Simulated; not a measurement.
**A Cs vacancy in perovskite CsCaF3, 39 atoms, charge −1**

How does the host give way around this defect, and what happens to the levels at the gap? The levels of theory are PBEsol, HSE06 and r²SCAN.

All numbers are computed with an electronic-structure code (PAW, plane waves).

### Step 1. The system as built

39 atoms (7 Cs, 8 Ca, 24 F); a = 8.989 Å, b = 8.989 Å, c = 8.989 Å, α = 90.00°, β = 90.00°, γ = 90.00°. All atoms were shaken off their sites by about 0.02 Å along each axis. Defect site 1: (0.500, 0.500, 0.500).

Steps to follow: (2) PBEsol relaxation at the single k point (¼, ¼, ¼), on 1 × NVIDIA H100 80GB HBM3 with 2 threads of AMD EPYC 7R13; (3) HSE06 single point at the single k point (¼, ¼, ¼), on 1 × NVIDIA H100 80GB HBM3 with 2 threads of AMD EPYC 7R13; (4) r²SCAN single point at the single k point (¼, ¼, ¼), on 2 threads of AMD EPYC 7R13.

### Step 2. Relaxing the atoms with PBEsol

Input file in.yaml:

```yaml
crystal:
  lattice:
    - [8.988828, 0.000000, 0.000000]
    - [0.000000, 8.988828, 0.000000]
    - [0.000000, 0.000000, 8.988828]
  atoms:
    - { symbol: Cs, position: [0.999918, 0.002919, 0.001621] }
    - { symbol: Cs, position: [0.003769, 0.001181, 0.499212] }
    - { symbol: Cs, position: [0.999541, 0.498809, 0.000625] }
    - { symbol: Cs, position: [0.001343, 0.493934, 0.503139] }
    - { symbol: Cs, position: [0.499282, 0.996833, 0.000110] }
    - { symbol: Cs, position: [0.495212, 0.999976, 0.495597] }
    - { symbol: Cs, position: [0.502206, 0.498655, 0.000590] }
    - { symbol: Ca, position: [0.252339, 0.253214, 0.249571] }
    - { symbol: Ca, position: [0.248296, 0.251096, 0.749288] }
    - { symbol: Ca, position: [0.249711, 0.748620, 0.256223] }
    - { symbol: Ca, position: [0.246460, 0.750472, 0.748882] }
    - { symbol: Ca, position: [0.746902, 0.247379, 0.247653] }
    - { symbol: Ca, position: [0.748192, 0.252019, 0.749428] }
    - { symbol: Ca, position: [0.746331, 0.751405, 0.250885] }
    - { symbol: Ca, position: [0.747604, 0.748602, 0.752280] }
    - { symbol: F, position: [0.249799, 0.248812, 0.006322] }
    - { symbol: F, position: [0.252445, 0.251544, 0.500048] }
    - { symbol: F, position: [0.250606, 0.750899, 0.997898] }
    - { symbol: F, position: [0.249777, 0.749097, 0.501903] }
    - { symbol: F, position: [0.752088, 0.254580, 0.998668] }
    - { symbol: F, position: [0.750290, 0.251681, 0.501228] }
    - { symbol: F, position: [0.747218, 0.754825, 0.998788] }
    - { symbol: F, position: [0.752741, 0.754080, 0.501610] }
    - { symbol: F, position: [0.001407, 0.247676, 0.252290] }
    - { symbol: F, position: [0.995680, 0.246965, 0.750895] }
    - { symbol: F, position: [0.999082, 0.751458, 0.248014] }
    - { symbol: F, position: [0.994527, 0.750519, 0.751012] }
    - { symbol: F, position: [0.499903, 0.253900, 0.250786] }
    - { symbol: F, position: [0.499957, 0.251802, 0.750798] }
    - { symbol: F, position: [0.494612, 0.753903, 0.249998] }
    - { symbol: F, position: [0.498593, 0.750767, 0.749207] }
    - { symbol: F, position: [0.255757, 0.000921, 0.252010] }
    - { symbol: F, position: [0.249489, 0.003372, 0.752351] }
    - { symbol: F, position: [0.249229, 0.500515, 0.252128] }
    - { symbol: F, position: [0.248641, 0.502814, 0.751998] }
    - { symbol: F, position: [0.748967, 0.998026, 0.250988] }
    - { symbol: F, position: [0.747919, 0.998489, 0.750118] }
    - { symbol: F, position: [0.748278, 0.497146, 0.251817] }
    - { symbol: F, position: [0.749478, 0.503102, 0.749908] }
  symmetry: { detect: false }
kpoints:
  mp_grid: { grid: [1, 1, 1], shift: [0.25, 0.25, 0.25] }
hamiltonian:
  xc: pbesol
total_charge: -1
scf:
  occupations: { method: fermi_dirac, width: 0.01 }
relax:
  f_tol: 0.03
  max_steps: 80
  escape_saddle: false
  adjacent_minimum: "off"
output:
  forces: true
  eigenvalues: true
  populations: true
  charged_corrections: { epsilon: 8 }
```

Started as:

```sh
$ dft run in.yaml --threads 2 --pin off --max-ram 19000MiB --runs-dir r --events-out ev --progress --plain --backend cuda --devices 0, --max-vram 18GiB
```

Output:

```text
Pseudopotentials: kind: paw
Functional definition: PBEsol
  exchange = pbesol_x
  correlation = pbesol_c
Crystal: 39 atoms, lattice volume = 726.289 Å³
Basis set: ecut = 420 eV, 14147 PW (Γ), exchange–correlation on 128×128×128 points (8 copies of the dense FFT grid, shifted against one another)
Bands: 195, of which v1, the nominal top of the filled ones, is band 156 counted from 1 (155 counted from 0)
Symmetry: 1 space group operations
k-points: 1
Non-local potential: Cs, projectors of the file, l = 0: 3, l = 1: 2, l = 2: 2, l = 3: 2
Non-local potential: Ca, projectors of the file, l = 0: 3, l = 1: 2, l = 2: 2
Non-local potential: F, projectors of the file, l = 0: 2, l = 1: 2, l = 2: 1
PAW form: soft (Blöchl's): semilocal exchange-correlation on the pseudo side does not see the compensation charge
PAW frozen core: Cs, regenerated for the run's functional, and the local potential with it (the file was generated under x = pbe(κ = 0.804, μ = 0.2195149727645171), c = pbe(β = 0.06672455060314922))
PAW frozen core: Ca, regenerated for the run's functional, and the local potential with it (the file was generated under x = pbe(κ = 0.804, μ = 0.2195149727645171), c = pbe(β = 0.06672455060314922))
PAW frozen core: F, regenerated for the run's functional, and the local potential with it (the file was generated under x = pbe(κ = 0.804, μ = 0.2195149727645171), c = pbe(β = 0.06672455060314922))
PAW one-centre angular grid: Cs, 194 points (default); XC on 64 Gauss nodes
PAW one-centre angular grid: Ca, 110 points (default); XC on 64 Gauss nodes
PAW one-centre angular grid: F, 110 points (default); XC on 64 Gauss nodes
Initial density: superposition of atomic densities (neutral atoms scaled as one to the charged cell's electrons: chi_scale 0, normalization atom), corrected by the library's trained network
Initial wavefunctions: pseudopotential atomic-orbital guess
Functional: x = pbesol(κ = 0.804, μ = 0.12345679012345678), c = pbesol(β = 0.046)
SCF iter   1: F=—  HF=-72724.717778 eV  |F-HF|=—  |Δ(HF+E_count)|=         —  Δρ=1.96e-2  dr2=1.78e0  ethr=1.77e-3  ⟨swp⟩=10.0  Hψ=1026  notcnv=0  defer=2
preconditioner: auto → Resta (q_TF=auto, 2.370 Å⁻¹)  ε∞=3.1  [insulator: Δε(μ)=7.197 eV  Ē_g=16.494 eV  σ=0.010 eV  W_gap=1.00  n_scr=170 (ndim 8)  ℏωp=23.7 eV  f_vac=0.074  D(μ)=0.00/eV (n_scr^D=0)  ε∞_Penn≈3.1]
SCF iter   2: F=—  HF=-72724.233153 eV  |F-HF|=—  |Δ(HF+E_count)|=   4.85e-1  Δρ=4.90e-3  dr2=9.81e-2  ethr=5.70e-4  ⟨swp⟩=2.0  Hψ=381  notcnv=0  defer=31
SCF iter   3: F=—  HF=-72724.212362 eV  |F-HF|=—  |Δ(HF+E_count)|=   2.08e-2  Δρ=1.38e-3  dr2=1.62e-2  ethr=3.14e-5  ⟨swp⟩=5.0  Hψ=309  notcnv=0  defer=31
SCF iter   4: F=—  HF=-72724.209662 eV  |F-HF|=—  |Δ(HF+E_count)|=   2.70e-3  Δρ=3.31e-4  dr2=8.39e-4  ethr=5.20e-6  ⟨swp⟩=3.0  Hψ=365  notcnv=0  defer=31
SCF iter   5: F=—  HF=-72724.210089 eV  |F-HF|=—  |Δ(HF+E_count)|=   4.27e-4  Δρ=1.25e-4  dr2=8.08e-5  ethr=2.69e-7  ⟨swp⟩=2.0  Hψ=328  notcnv=0  defer=31
SCF iter   6: F=-72724.210069 eV  HF=-72724.210082 eV  |F-HF|=1.34e-5  |Δ(HF+E_count)|=   7.20e-6  Δρ=6.33e-5  dr2=2.01e-5  ethr=7.21e-9  ⟨swp⟩=13.0  Hψ=1118  notcnv=0
SCF 1 converged in 6 iterations: F = -72724.210069 eV  dr2 = 2.01e-5
relax step   1: F+E_penalty+E_count = -72724.21006854 eV  Δ(F+E_penalty+E_count) = +0.000e0 eV  max|allowed force component| = 6.643e-1 eV/Å  Δτ_max = 0.0000 Å  (6 SCF iters, dr2 threshold 2.25e-5 eV, accepted)
Initial density: handed on by an earlier stage of this run
Initial wavefunctions: those handed on with the density
iter 1 solved again at ethr=5.31e-4 eV; its pass at ethr=3.10e-3 eV (dr2=1.66e0 eV) is discarded
SCF iter   1: F=—  HF=-72725.272908 eV  |F-HF|=—  |Δ(HF+E_count)|=         —  Δρ=1.90e-2  dr2=1.68e0  ethr=5.31e-4  ⟨swp⟩=1.0  Hψ=807  notcnv=0  defer=27
preconditioner: auto → Resta (q_TF=auto, 2.370 Å⁻¹)  ε∞=3.0  [insulator: Δε(μ)=7.017 eV  Ē_g=16.606 eV  σ=0.010 eV  W_gap=1.00  n_scr=170 (ndim 8)  ℏωp=23.7 eV  f_vac=0.074  D(μ)=0.00/eV (n_scr^D=0)  ε∞_Penn≈3.0]
SCF iter   2: F=—  HF=-72724.711388 eV  |F-HF|=—  |Δ(HF+E_count)|=   5.62e-1  Δρ=7.86e-3  dr2=2.76e-1  ethr=5.31e-4  ⟨swp⟩=3.0  Hψ=273  notcnv=0  defer=27
SCF iter   3: F=—  HF=-72724.621887 eV  |F-HF|=—  |Δ(HF+E_count)|=   8.95e-2  Δρ=3.08e-3  dr2=3.45e-2  ethr=8.84e-5  ⟨swp⟩=3.0  Hψ=415  notcnv=0  defer=33
SCF iter   4: F=—  HF=-72724.612727 eV  |F-HF|=—  |Δ(HF+E_count)|=   9.16e-3  Δρ=8.07e-4  dr2=1.55e-3  ethr=1.11e-5  ⟨swp⟩=2.0  Hψ=375  notcnv=0  defer=35
SCF iter   5: F=—  HF=-72724.610657 eV  |F-HF|=—  |Δ(HF+E_count)|=   2.07e-3  Δρ=1.28e-4  dr2=1.18e-4  ethr=4.98e-7  ⟨swp⟩=2.0  Hψ=234  notcnv=0  defer=35
SCF iter   6: F=-72724.610666 eV  HF=-72724.610667 eV  |F-HF|=9.01e-7  |Δ(HF+E_count)|=   9.97e-6  Δρ=4.64e-5  dr2=1.57e-5  ethr=8.84e-9  ⟨swp⟩=11.0  Hψ=1118  notcnv=0
SCF 2 converged in 6 iterations: F = -72724.610666 eV  dr2 = 1.57e-5
relax step   2: F+E_penalty+E_count = -72724.61066600 eV  Δ(F+E_penalty+E_count) = -4.006e-1 eV  max|allowed force component| = 2.040e-1 eV/Å  Δτ_max = 0.1988 Å  (6 SCF iters, dr2 threshold 2.76e-5 eV, accepted)
SCF iter   1: F=—  HF=-72724.757135 eV  |F-HF|=—  |Δ(HF+E_count)|=         —  Δρ=5.97e-3  dr2=1.78e-1  ethr=6.52e-4  ⟨swp⟩=4.0  Hψ=381  notcnv=0  defer=35
preconditioner: auto → Resta (q_TF=auto, 2.370 Å⁻¹)  ε∞=3.0  [insulator: Δε(μ)=7.633 eV  Ē_g=16.671 eV  σ=0.010 eV  W_gap=1.00  n_scr=170 (ndim 8)  ℏωp=23.7 eV  f_vac=0.072  D(μ)=0.00/eV (n_scr^D=0)  ε∞_Penn≈3.0]
SCF iter   2: F=—  HF=-72724.700269 eV  |F-HF|=—  |Δ(HF+E_count)|=   5.69e-2  Δρ=2.62e-3  dr2=3.32e-2  ethr=5.71e-5  ⟨swp⟩=3.0  Hψ=322  notcnv=0  defer=35
SCF iter   3: F=—  HF=-72724.689704 eV  |F-HF|=—  |Δ(HF+E_count)|=   1.06e-2  Δρ=6.16e-4  dr2=1.39e-3  ethr=1.06e-5  ⟨swp⟩=3.0  Hψ=261  notcnv=0  defer=35
SCF iter   4: F=—  HF=-72724.686494 eV  |F-HF|=—  |Δ(HF+E_count)|=   3.21e-3  Δρ=2.46e-4  dr2=2.29e-4  ethr=4.45e-7  ⟨swp⟩=2.0  Hψ=345  notcnv=0  defer=35
SCF iter   5: F=—  HF=-72724.686484 eV  |F-HF|=—  |Δ(HF+E_count)|=   1.02e-5  Δρ=6.49e-5  dr2=2.68e-5  ethr=7.35e-8  ⟨swp⟩=2.0  Hψ=232  notcnv=0  defer=35
SCF iter   6: F=-72724.686487 eV  HF=-72724.686486 eV  |F-HF|=6.03e-7  |Δ(HF+E_count)|=   2.77e-6  Δρ=1.69e-5  dr2=2.56e-6  ethr=8.33e-10  ⟨swp⟩=11.0  Hψ=1083  notcnv=0
SCF 3 converged in 6 iterations: F = -72724.686487 eV  dr2 = 2.56e-6
relax step   3: F+E_penalty+E_count = -72724.68648695 eV  Δ(F+E_penalty+E_count) = -7.582e-2 eV  max|allowed force component| = 1.082e-2 eV/Å  Δτ_max = 0.0684 Å  (6 SCF iters, dr2 threshold 2.60e-6 eV, accepted)
iter 1 solved again at ethr=8.02e-10 eV; its pass at ethr=3.10e-3 eV (dr2=2.50e-6 eV) is discarded
SCF iter   1: F=—  HF=-72724.690395 eV  |F-HF|=—  |Δ(HF+E_count)|=         —  Δρ=1.88e-5  dr2=2.53e-6  ethr=8.02e-10  ⟨swp⟩=2.0  Hψ=463  notcnv=0
preconditioner: auto → Resta (q_TF=auto, 2.370 Å⁻¹)  ε∞=3.0  [insulator: Δε(μ)=7.645 eV  Ē_g=16.672 eV  σ=0.010 eV  W_gap=1.00  n_scr=170 (ndim 8)  ℏωp=23.7 eV  f_vac=0.072  D(μ)=0.00/eV (n_scr^D=0)  ε∞_Penn≈3.0]
SCF iter   2: F=—  HF=-72724.686487 eV  |F-HF|=—  |Δ(HF+E_count)|=   3.91e-3  Δρ=1.10e-5  dr2=1.14e-6  ethr=8.02e-10  ⟨swp⟩=2.0  Hψ=316  notcnv=0
SCF iter   3: F=—  HF=-72724.686487 eV  |F-HF|=—  |Δ(HF+E_count)|=   5.87e-7  Δρ=8.11e-6  dr2=4.22e-7  ethr=3.66e-10  ⟨swp⟩=2.0  Hψ=253  notcnv=0
SCF iter   4: F=-72724.686488 eV  HF=-72724.686488 eV  |F-HF|=1.73e-8  |Δ(HF+E_count)|=   9.76e-8  Δρ=3.34e-6  dr2=4.16e-8  ethr=3.21e-11  ⟨swp⟩=3.0  Hψ=757  notcnv=0
SCF 4 converged in 4 iterations: F = -72724.686488 eV  dr2 = 4.16e-8
relax step   4: F+E_penalty+E_count = -72724.68648759 eV  Δ(F+E_penalty+E_count) = -6.433e-7 eV  max|allowed force component| = 1.103e-2 eV/Å  Δτ_max = 0.0000 Å  (4 SCF iters, accepted)
SCF converged after 4 iterations
Free energy (F): -72724.686488 eV
Harris-Foulkes:  -72724.686488 eV  (|F-HF|=1.73e-8)
Internal energy: -72724.686488 eV  (E = F + TS)
E sigma→0 (E₀):  -72724.686488 eV
Fermi energy:    5.883807 eV
--- Per-component energies (eV) ---
  E_band       = -2136.918142
  E_kinetic    = 8202.098335
  E_local      = -23964.683285  (includes V_loc(G=0)·N_el)
  E_nonlocal   = 2505.884619
  E_hartree    = 9043.949039
  E_xc         = -4212.608554
  E_vxc        = -4718.477747  (∫ρ·V_xc dr)
  E_paw        = -46226.463244  (= ΣΔE_a)
  E_vpaw       = -2249.687895  (= ΣTr[D̂ρ^β])
  E_aug_tail   = 0.048727  (compensation charges beyond the density's cutoff)
  E_ewald      = -18075.890223
  E_core_change = 2.978098  (= ΣΔE_core)
  E_smearing   = -0.000000  (= −TS)
  E_closure    = 0.000000  (closes the sum)
  E_deformation_potential = -13.752956  (in the stress; not in F)
  Σ components = -72724.686488   (vs F -72724.686488, Δ=0.00e0)
--- Forces (eV/Å), atoms counted from 1 ---
  atom   1  Cs    -0.00289857     0.00211904    -0.00037022
  atom   2  Cs     0.00471954    -0.00035063    -0.00025670
  atom   3  Cs    -0.00045875    -0.00230835    -0.00429852
  atom   4  Cs     0.00631081     0.00300518     0.00277241
  atom   5  Cs     0.00340724     0.00019826     0.00582115
  atom   6  Cs    -0.00469386     0.00018496    -0.00423182
  atom   7  Cs    -0.00053645    -0.00025533     0.00298335
  atom   8  Ca    -0.00285891    -0.00452791    -0.00259963
  atom   9  Ca    -0.00549188    -0.00679211     0.00534138
  atom  10  Ca    -0.00201183     0.00932820    -0.00407104
  atom  11  Ca     0.00397594     0.00611409     0.00276746
  atom  12  Ca     0.00055257    -0.00737531    -0.00545376
  atom  13  Ca     0.00703395    -0.00809348     0.00738323
  atom  14  Ca    -0.00161927     0.01103360    -0.00443323
  atom  15  Ca    -0.00346657     0.00708799     0.00684489
  atom  16  F      0.00302092     0.00321841    -0.00333686
  atom  17  F     -0.00349895    -0.00255923    -0.00072811
  atom  18  F     -0.00253304    -0.00322350    -0.00119157
  atom  19  F     -0.00288997     0.00344281    -0.00062476
  atom  20  F     -0.00357340    -0.00090077     0.00084785
  atom  21  F     -0.00147834    -0.00311277     0.00189580
  atom  22  F      0.00262275    -0.00131131    -0.00044892
  atom  23  F      0.00077658     0.00008027     0.00222910
  atom  24  F     -0.00109256     0.00332971    -0.00142292
  atom  25  F      0.00214825    -0.00126319     0.00030329
  atom  26  F     -0.00404997    -0.00280974     0.00198048
  atom  27  F     -0.00050948    -0.00149438    -0.00265056
  atom  28  F      0.00139257    -0.00445685    -0.00557466
  atom  29  F      0.00075758    -0.00277607     0.00171777
  atom  30  F      0.00053885     0.00261849    -0.00254464
  atom  31  F      0.00183566     0.00283514     0.00317928
  atom  32  F     -0.00093037    -0.00007381    -0.00084897
  atom  33  F     -0.00058556    -0.00005024     0.00126475
  atom  34  F     -0.00038358     0.00132068    -0.00520766
  atom  35  F     -0.00051054     0.00077914     0.00349647
  atom  36  F      0.00247687     0.00039659     0.00095317
  atom  37  F      0.00094797     0.00043701    -0.00235609
  atom  38  F      0.00142093    -0.00439892    -0.00162897
  atom  39  F      0.00217017     0.00058296     0.00250197
  max |Σ_I F_I| component: 3.73e-5 eV/Å
--- Charged-cell corrections in eV (Makov–Payne, q = -1.000 e, ε = 8.000) ---
  F (periodic)     = -72724.686488  (uncorrected; the corrections below are reported, never added to it)
  E_corr1          = +0.284075  (monopole, q²α_M/2εL)
  F Makov-Payne    = -72724.402412  (F + E_corr1; no measured alignment; for a localised charge, not one spread in a band: unchecked)
--- Band table (eV) ---
  k-point 0: bands = ["-33.3573", "-33.3541", "-33.3540", "-33.3533", "-33.3508", "-33.3504", "-33.3494", "-33.3464", "-17.3633", "-17.3624", "-17.3447", "-17.3444", "-17.3320", "-17.3218", "-17.3000", "-17.2994", "-17.2986", "-17.2813", "-17.2807", "-17.2706", "-17.1091", "-17.0253", "-17.0248", "-17.0098", "-16.9774", "-16.9771", "-16.9572", "-16.9390", "-16.9335", "-16.9331", "-16.9270", "-16.9264", "-15.3357", "-15.3341", "-15.3172", "-15.2025", "-15.0836", "-15.0829", "-15.0631", "-14.4750", "-14.4719", "-14.4716", "-14.4639", "-14.4638", "-14.4562", "-14.4559", "-14.4473", "-14.4469", "-14.4398", "-14.4395", "-14.4379", "-13.9823", "-13.9634", "-13.9632", "-13.9605", "-13.9421", "-13.9418", "-13.9390", "-13.9238", "-13.9231", "-13.9223", "-13.9203", "-13.9199", "-2.5548", "-2.5543", "-2.4605", "-2.4396", "-2.4212", "-2.4207", "-2.3602", "-2.3592", "-2.3244", "-2.2755", "-2.2751", "-2.2222", "-2.1528", "-2.1527", "-2.1368", "-2.0501", "-2.0423", "-2.0412", "-2.0254", "-2.0251", "-1.9542", "0.4784", "0.5801", "0.5807", "0.5810", "0.7294", "0.7337", "0.7343", "0.8891", "0.8919", "0.8922", "0.9019", "0.9027", "0.9262", "0.9270", "0.9815", "1.1336", "1.1338", "1.1509", "1.2185", "1.2489", "1.2665", "1.2710", "1.2713", "1.2971", "1.2976", "1.3193", "1.3326", "1.3332", "1.3730", "1.3734", "1.4234", "1.4297", "1.4303", "1.4618", "1.4652", "1.5205", "1.5207", "1.5433", "1.5443", "1.5528", "1.5537", "1.5553", "1.6290", "1.6296", "1.6442", "1.6446", "1.7008", "1.7116", "1.7130", "1.7523", "1.7813", "1.7818", "1.7942", "1.7946", "1.8310", "1.8331", "1.8445", "1.8449", "1.8860", "1.8906", "1.8909", "1.9169", "1.9178", "1.9226", "1.9983", "1.9995", "2.0142", "2.0148", "2.0354", "2.0533", "2.0557", "2.0562", "9.7009", "10.5444", "10.7412", "10.7423", "10.8503", "10.8522", "10.8940", "10.8961", "10.9649", "10.9916", "10.9929", "11.0634", "11.0933", "11.0999", "11.1013", "11.1280", "11.2268", "11.2276", "11.2598", "11.3347", "11.3691", "11.3708", "11.3904", "11.4044", "11.4052", "11.4261", "11.4273", "11.4450", "11.5075", "11.5196", "11.5208", "11.6335", "11.6357", "11.7164", "11.7435", "11.7437", "11.9000", "12.0587", "12.0600"]
--- Relaxed structure (4 steps of the walk, 4 accepted, 0 SCFs on fresh bases) ---
  F+E_penalty+E_count = -72724.68648759 eV   max|allowed force component| = 1.103e-2 eV/Å
  atoms:
    - { symbol: Cs, position: [0.9995040120261639, 0.0004935010865722319, 0.0007240003961185883] }
    - { symbol: Cs, position: [-0.0007800622918742662, 0.0006397034729625931, 0.5006359000647082] }
[... 14 atoms left out ...]
    - { symbol: F, position: [0.2400435226841735, 0.24113550439306794, 0.5007288088269845] }
[... 1 atom left out ...]
    - { symbol: F, position: [0.23964628109297434, 0.7596071144017513, 0.5007481450556022] }
[... 1 atom left out ...]
    - { symbol: F, position: [0.7588502499404782, 0.24133668795483146, 0.5005720412578216] }
[... 6 atoms left out ...]
    - { symbol: F, position: [0.4993515762135079, 0.24157913383059756, 0.2412227335062294] }
    - { symbol: F, position: [0.49923569507404186, 0.24148758160957431, 0.7602312645848063] }
[... 1 atom left out ...]
    - { symbol: F, position: [0.49927074676254185, 0.7598601443722024, 0.7597038128595421] }
[... 2 atoms left out ...]
    - { symbol: F, position: [0.23943162909165047, 0.500383880198237, 0.2414110203630421] }
[... 3 atoms left out ...]
    - { symbol: F, position: [0.7591532700745187, 0.5006572845868553, 0.24133544788108185] }
    - { symbol: F, position: [0.7587909672656907, 0.500669140361779, 0.7599247743456881] }
--- Löwdin populations: 39 sites ---
  site symbol       q [e]
     0     Cs      8.1211
     1     Cs      8.1222
     2     Cs      8.1222
     3     Cs      8.1057
     4     Cs      8.1223
     5     Cs      8.1058
     6     Cs      8.1057
     7     Ca      8.2567
     8     Ca      8.2549
     9     Ca      8.2549
    10     Ca      8.2549
    11     Ca      8.2550
    12     Ca      8.2550
    13     Ca      8.2550
    14     Ca      8.2568
    15      F      7.7709
    16      F      7.7740
    17      F      7.7710
    18      F      7.7728
    19      F      7.7710
    20      F      7.7729
    21      F      7.7709
    22      F      7.7740
    23      F      7.7709
    24      F      7.7710
    25      F      7.7710
    26      F      7.7709
    27      F      7.7740
    28      F      7.7729
    29      F      7.7729
    30      F      7.7740
    31      F      7.7709
    32      F      7.7710
    33      F      7.7740
    34      F      7.7728
    35      F      7.7710
    36      F      7.7709
    37      F      7.7729
    38      F      7.7740
  spilling = 0.008395 (of n_electrons = 312.000000)
```

Run time: 5.8 s. Hardware: 1 × NVIDIA H100 80GB HBM3 with 2 threads of AMD EPYC 7R13, shared host; peak host memory 1.3 GiB.

Recorded steps of the relaxation:

```csv
accepted step,energy change (eV),largest force component (eV/Å),SCF cycles
1,0.000,0.664,6
2,-0.401,0.204,6
3,-0.476,0.011,6
4,-0.476,0.011,4
```

Largest shifts, less the median shift:

```csv
atom,shift (Å),dx,dy,dz
F17,0.147,-0.110,-0.098,0.007
F28,0.143,-0.003,-0.115,-0.085
F38,0.139,0.099,0.027,-0.093
F29,0.130,-0.005,-0.097,0.086
F34,0.129,-0.086,-0.006,-0.095
F39,0.128,0.085,-0.026,0.091
F19,0.127,-0.089,0.090,-0.009
F21,0.125,0.079,-0.098,-0.005
```

Distances from the vacant site:

| atom | before (Å) | after (Å) | own shift (Å) |
| --- | --- | --- | --- |
| F28 | 3.148 | 3.287 | 0.140 |
| F21 | 3.169 | 3.289 | 0.121 |
| F38 | 3.156 | 3.291 | 0.139 |
| F30 | 3.203 | 3.293 | 0.101 |
| F39 | 3.174 | 3.297 | 0.125 |
| F29 | 3.172 | 3.297 | 0.126 |
| F17 | 3.153 | 3.298 | 0.146 |
| F34 | 3.169 | 3.300 | 0.131 |

At the single k point (¼, ¼, ¼) the filled levels end at 2.056 eV and the empty ones begin at 9.701 eV, a spacing of 7.64 eV.

(Continued in part 2 of 3.)
